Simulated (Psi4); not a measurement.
**revPBE/aug-cc-pVDZ run of [BF4]− (tetrafluoroborate)**

What is the energy change on altering one bond length of [BF4]− (tetrafluoroborate) at revPBE/aug-cc-pVDZ? 

Program for the calculation: Psi4 1.11.

5 further runs of the same task are left out: 4 that didn't finish, 1 set aside as unsound or not needed. Runs told in other sessions of the task aren't counted.

### Step 1. Starting point

The species is [BF4]− (5 atoms), meant as a singlet with charge -1. As SMILES, `F[B-](F)(F)F`. The coordinates come from a PBE0-D4/def2-TZVPD relaxation.

Bond lengths: F1–B2 1.406 Å, B2–F3 1.406 Å, B2–F4 1.406 Å, B2–F5 1.406 Å. Angles: F1–B2–F3 109.5°, F1–B2–F4 109.5°, F1–B2–F5 109.5°, F3–B2–F4 109.5°, F3–B2–F5 109.5°, F4–B2–F5 109.5°.

### Step 2. Energy and forces at revPBE/aug-cc-pVDZ

File input.json:

```json
{
 "schema_name": "qcschema_input",
 "schema_version": 1,
 "molecule": {
  "schema_name": "qcschema_molecule",
  "schema_version": 2,
  "symbols": ["F", "B", "F", "F", "F"],
  "geometry": [-0.10790336, -0.07596699, 2.65317548, 0.0, 0.0, 0.00018897, 1.79316112, -1.75933502, -0.86398278, -2.38577923, -0.60301161, -1.00098793, 0.70052147, 2.43831362, -0.78839374],
  "molecular_charge": -1,
  "molecular_multiplicity": 1,
  "fix_symmetry": "c1",
  "fix_com": true,
  "fix_orientation": true
 },
 "driver": "gradient",
 "model": {
  "method": "revpbe",
  "basis": "aug-cc-pVDZ"
 },
 "keywords": {
  "puream": true,
  "e_convergence": 1e-09,
  "d_convergence": 1e-08,
  "scf_type": "pk",
  "dft_radial_points": 99,
  "dft_spherical_points": 590
 }
}
```

Command:

```console
$ psi4 --qcschema input.json -n 1 --memory 2200MB
```

stdout:

```text
[...]
  Running in c1 symmetry.
[...]
  Nuclear repulsion =  179.786669173934229
[...]
  Multiplicity = 1
[...]
  Nalpha       = 21
  Nbeta        = 21
[...]
    Number of basis functions: 115
[...]
   @RKS iter   1:  -424.19140884875105   -5.07092e-01   7.10813e-03 DIIS/ADIIS
[...]
   @RKS iter   9:  -424.42983586023200   -5.54223e-11   1.77471e-09 DIIS
[...]
    Orbital Energies [Eh]
    ---------------------
    Doubly Occupied:
       1A    -24.050357     2A    -24.050310     3A    -24.050289
       4A    -24.050286     5A     -6.422740     6A     -0.900338
       7A     -0.846765     8A     -0.846702     9A     -0.846693
      10A     -0.291690    11A     -0.235291    12A     -0.235265
      13A     -0.235262    14A     -0.147066    15A     -0.147064
      16A     -0.129661    17A     -0.129652    18A     -0.129651
      19A     -0.094591    20A     -0.094590    21A     -0.094569
[...]
  @RKS Final Energy:  -424.42983586023200
   => Energetics <=
    Nuclear Repulsion Energy =            179.7866691739342286
    One-Electron Energy =                -959.2425104716710393
    Two-Electron Energy =                 401.1194801676183488
    DFT Exchange-Correlation Energy =     -46.0934747301135204
    Empirical Dispersion Energy =           0.0000000000000000
    VV10 Nonlocal Energy =                  0.0000000000000000
    Total Energy =                       -424.4298358602320036
[...]
 Multipole Moments:
 ------------------------------------------------------------------------------------
     Multipole            Electronic (a.u.)      Nuclear  (a.u.)        Total (a.u.)
 ------------------------------------------------------------------------------------
 L = 1.  Multiply by 2.5417464519 to convert [e a0] to [Debye]
 Dipole X            :          0.0000266           -0.0000000            0.0000266
 Dipole Y            :         -0.0000491            0.0000000           -0.0000491
 Dipole Z            :          0.0012771           -0.0007559            0.0005212
 Magnitude           :                                                    0.0005242
[...]
  -Total Gradient:
     Atom            X                  Y                   Z
    ------   -----------------  -----------------  -----------------
       1        0.001049655345     0.000730625526    -0.025652346114
       2        0.000006423416    -0.000012213754     0.000103471370
       3       -0.017316963948     0.017011745649     0.008356212993
       4        0.023031793633     0.005830375533     0.009653556244
       5       -0.006758279844    -0.023533682677     0.007600709915
[...]
```

The result, in JSON:

```text
{
 "driver": "gradient",
 "model": {
  "method": "revpbe",
  "basis": "aug-cc-pVDZ"
 },
 "success": true,
 "return_result": [0.00104965534539468, 0.0007306255256997168, -0.025652346113895774, 6.423416291555041e-06, -1.2213754086353409e-05, 0.00010347137018337037, -0.017316963948065367, 0.017011745648725707, 0.008356212992538595, 0.023031793632636577, 0.005830375532602496, 0.009653556243704564, -0.006758279844381369, -0.02353368267687836, 0.007600709914809253],
 "properties": {
  "calcinfo_nbasis": 115,
  "calcinfo_nmo": 115,
  "calcinfo_nalpha": 21,
  "calcinfo_nbeta": 21,
  "calcinfo_natom": 5,
  "nuclear_repulsion_energy": 179.78666917393423,
  "return_energy": -424.429835860232,
  "return_gradient": [0.00104965534539468, 0.0007306255256997168, -0.025652346113895774, 6.423416291555041e-06, -1.2213754086353409e-05, 0.00010347137018337037, -0.017316963948065367, 0.017011745648725707, 0.008356212992538595, 0.023031793632636577, 0.005830375532602496, 0.009653556243704564, -0.006758279844381369, -0.02353368267687836, 0.007600709914809253],
  "scf_one_electron_energy": -959.242510471671,
  "scf_two_electron_energy": 401.11948016761835,
  "scf_xc_energy": -46.09347473011352,
  "scf_dipole_moment": [2.6608889306278805e-05, -4.912722229971633e-05, 0.0005212415132898607],
  "scf_total_energy": -424.429835860232,
  "scf_total_gradient": [0.00104965534539468, 0.0007306255256997168, -0.025652346113895774, 6.423416291555041e-06, -1.2213754086353409e-05, 0.00010347137018337037, -0.017316963948065367, 0.017011745648725707, 0.008356212992538595, 0.023031793632636577, 0.005830375532602496, 0.009653556243704564, -0.006758279844381369, -0.02353368267687836, 0.007600709914809253],
  "scf_iterations": 9
 }
}
```

Wall time 50 s (1 thread of Intel Xeon Platinum 8259CL at 2.50GHz (Skylake/Cascade Lake), shared host); peak memory 0.78 GiB.

### Step 3. The distorted shape: a single-point energy at revPBE/aug-cc-pVDZ

File job.in:

```
memory 2200 mb

molecule {
  -1 1
  F     -0.085652    -0.060301     2.105996
  B      0.000000     0.000000     0.000100
  F      0.948900    -0.931000    -0.457200
  F     -1.262500    -0.319100    -0.529700
  F      0.370700     1.290300    -0.417200
  units angstrom
  symmetry c1
  no_reorient
  no_com
}

set globals {
  basis                aug-cc-pVDZ
  puream               true
  e_convergence        1e-09
  d_convergence        1e-08
  scf_type             pk
  dft_radial_points    99
  dft_spherical_points 590
}

E = energy('revpbe')
```

Command:

```console
$ psi4 -n 1 job.in job.out
```

job.out:

```text
[...]
  Running in c1 symmetry.
[...]
  Nuclear repulsion =  162.495189860720927
[...]
  Multiplicity = 1
[...]
  Nalpha       = 21
  Nbeta        = 21
[...]
    Number of basis functions: 115
[...]
   @RKS iter   1:  -424.13560783536258   -7.17280e-01   7.12912e-03 DIIS/ADIIS
[...]
   @RKS iter  12:  -424.37243812616782   -6.59384e-12   2.53071e-09 DIIS
[...]
    Orbital Energies [Eh]
    ---------------------
    Doubly Occupied:
       1A    -24.103677     2A    -24.103652     3A    -24.103648
       4A    -23.997426     5A     -6.498511     6A     -0.935872
       7A     -0.894358     8A     -0.894348     9A     -0.744119
      10A     -0.328230    11A     -0.271791    12A     -0.271786
      13A     -0.229349    14A     -0.184859    15A     -0.184857
      16A     -0.157371    17A     -0.157368    18A     -0.139508
      19A     -0.086553    20A     -0.053053    21A     -0.053053
[...]
  @RKS Final Energy:  -424.37243812616782
   => Energetics <=
    Nuclear Repulsion Energy =            162.4951898607209273
    One-Electron Energy =                -923.9250913557268632
    Two-Electron Energy =                 382.9772702414652485
    DFT Exchange-Correlation Energy =     -45.9198068726272197
    Empirical Dispersion Energy =           0.0000000000000000
    VV10 Nonlocal Energy =                  0.0000000000000000
    Total Energy =                       -424.3724381261678218
[...]
 Multipole Moments:
 ------------------------------------------------------------------------------------
     Multipole            Electronic (a.u.)      Nuclear  (a.u.)        Total (a.u.)
 ------------------------------------------------------------------------------------
 L = 1.  Multiply by 2.5417464519 to convert [e a0] to [Debye]
 Dipole X            :          0.5501470           -0.4855991            0.0645478
 Dipole Y            :          0.3872382           -0.3418685            0.0453697
 Dipole Z            :        -13.5242475           11.9384657           -1.5857818
 Magnitude           :                                                    1.5877433
[...]
```

Wall time 30 s (1 thread of Intel Xeon Platinum 8259CL at 2.50GHz (Skylake/Cascade Lake), shared host); peak memory 0.77 GiB.

### Step 4. Results

At revPBE/aug-cc-pVDZ:

```
                                                              quantity          value
                                             first shape: total energy  -424.42984 Eh
                                              first shape: HOMO energy       -2.57 eV
                                              first shape: LUMO energy        3.95 eV
    first shape: HOMO–LUMO gap (to an unbound level, set by the basis)        6.53 eV
                                 first shape: largest force on an atom     1.321 eV/Å
                                         distorted shape: total energy  -424.37244 Eh
                                          distorted shape: HOMO energy       -1.44 eV
                                          distorted shape: LUMO energy        3.40 eV
distorted shape: HOMO–LUMO gap (to an unbound level, set by the basis)        4.84 eV
     energy change with the F1–B2 bond stretched from 1.406 to 2.108 Å       1.562 eV
```

**Reading.** With the F1–B2 bond stretched from 1.406 to 2.108 Å the energy rises by 1.56 eV (36 kcal/mol). The first shape isn't relaxed at this level, so the change isn't measured from a minimum. The largest force (first shape) is 1.32 eV/Å: the shape isn't a stationary point for this species at this level.
